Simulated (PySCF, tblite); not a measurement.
# C7H10AlBr: geometry, infrared bands and NMR shifts

What infrared bands and NMR shifts should C7H10AlBr (`C=CC1=[C]([AlH][Br])CCC1`) show?

The runs use tblite 0.8.0 and PySCF 2.14.0, with density-fitted response routines of our own; the level of theory stands in each step. All values are computed, except where a source is named. Atoms are numbered from 0 throughout.

### 1 The molecule as given

19 atoms, charge 0, multiplicity 1; geometry from: force field or distance geometry start.

Bonds of the start (Å): C0–C1 1.35, C1–C2 1.48, C2–C3 1.34, C3–Al4 1.98, Al4–Br5 2.38, C3–C6 1.49, C6–C7 1.53, C7–C8 1.53, C8–C2 1.49, C0–H9 1.08, C0–H10 1.07, C1–H11 1.07, Al4–H12 1.60, C6–H13 1.11, C6–H14 1.11, C7–H15 1.12, C7–H16 1.11, C8–H17 1.11, C8–H18 1.11.

### 2 Relaxing the molecule with GFN2-xTB

The job: settings as JSON, then the geometry in Å.

```
{"job": {"kind": "relax", "xc": "GFN2-xTB", "basis": "xTB"}, "charge": 0, "multiplicity": 1}
C      2.917300     0.445900    -0.136100
C      1.664500     0.942000    -0.135000
C      0.478500     0.069100    -0.020000
C     -0.782500     0.528600    -0.018700
Al    -1.404500     2.404600    -0.110900
Br    -3.733500     2.875200    -0.071500
C     -1.769700    -0.579100     0.097000
C     -0.926800    -1.854500     0.163600
C      0.531800    -1.417400     0.078400
H      3.101100    -0.614100    -0.064400
H      3.749100     1.121000    -0.213100
H      1.549600     2.007200    -0.193500
H     -0.363100     3.608500    -0.228000
H     -2.369400    -0.463200     1.024000
H     -2.440800    -0.579000    -0.786300
H     -1.123300    -2.401900     1.123400
H     -1.183000    -2.524200    -0.690200
H      1.015100    -1.846600    -0.824800
H      1.079800    -1.712600     0.998700
```

Run with:

```sh
$ OMP_NUM_THREADS=1 python probes_run.py task.json out
```

One launch serves the whole session: the jobs run in the order shown.

**Question.** This job is followed by: GFN2-xTB harmonic vibrations, gas phase; GIAO PBE0/pcSseg-1 NMR shielding, non-relativistic, gas phase. What will the session give for the following? strongest single infrared mode (GFN2-xTB); zero-point energy (GFN2-xTB); ¹³C shifts against TMS (PBE0/pcSseg-1); ¹H shifts against TMS (PBE0/pcSseg-1, means over atoms taken as alike); ²⁷Al shifts against AlH4- (PBE0/pcSseg-1); ⁷⁹Br shifts against HBr (PBE0/pcSseg-1); surface potential, least and greatest.

**Answer**, as computed:

| quantity | value |
| --- | --- |
| strongest single infrared mode (GFN2-xTB) | 656 cm⁻¹, 494 km/mol |
| zero-point energy (GFN2-xTB) | 90.3 kcal/mol |
| ¹³C shifts against TMS (PBE0/pcSseg-1) | 172.7, 161.5, 142.5, 123.0, 43.8, 36.1, 24.0 ppm |
| ¹H shifts against TMS (PBE0/pcSseg-1, means over atoms taken as alike) | 7.66, 5.71, 5.53, 5.44, 3.05, 2.79, 2.10 ppm |
| ²⁷Al shifts against AlH4- (PBE0/pcSseg-1) | 156.8 ppm |
| ⁷⁹Br shifts against HBr (PBE0/pcSseg-1) | 59 ppm |
| surface potential, least and greatest | -0.64 V and 2.43 V |

What this shows: Relaxing lowered the energy by 0.300 eV in 50 steps; the close pair that moved most is Al4–Br5, from 2.376 to 2.257 Å. The lowest mode is imaginary (92i cm⁻¹), so the xTB geometry is not a minimum. GFN2-xTB is a fitted tight-binding method: band positions and strengths are rough. Its intensities can rank the bands wrongly. The most deshielded hydrogen is H11 (hydrogen on an alkene CH), at 7.66 ppm: olefinic region. At PBE0/pcSseg-1: The largest span, 693 ppm, is at Br5, where the paramagnetic term is -562 ppm. At PBE0/pcSseg-1, counted by nearest atom on the grid, the HOMO lies on C3 30 %; C0, C2 about 18 % each, the LUMO on Al4 37 %; C2, C3 about 13 % each. Spin-orbit coupling is left out, which matters for shieldings and couplings at and beside the heavy atoms.

Wall time with 19 atoms in the input: PBE0/pcSseg-1 NMR shielding in PySCF, 2.3 min, on one thread of Arm Neoverse N1. The hosts were shared with other jobs.
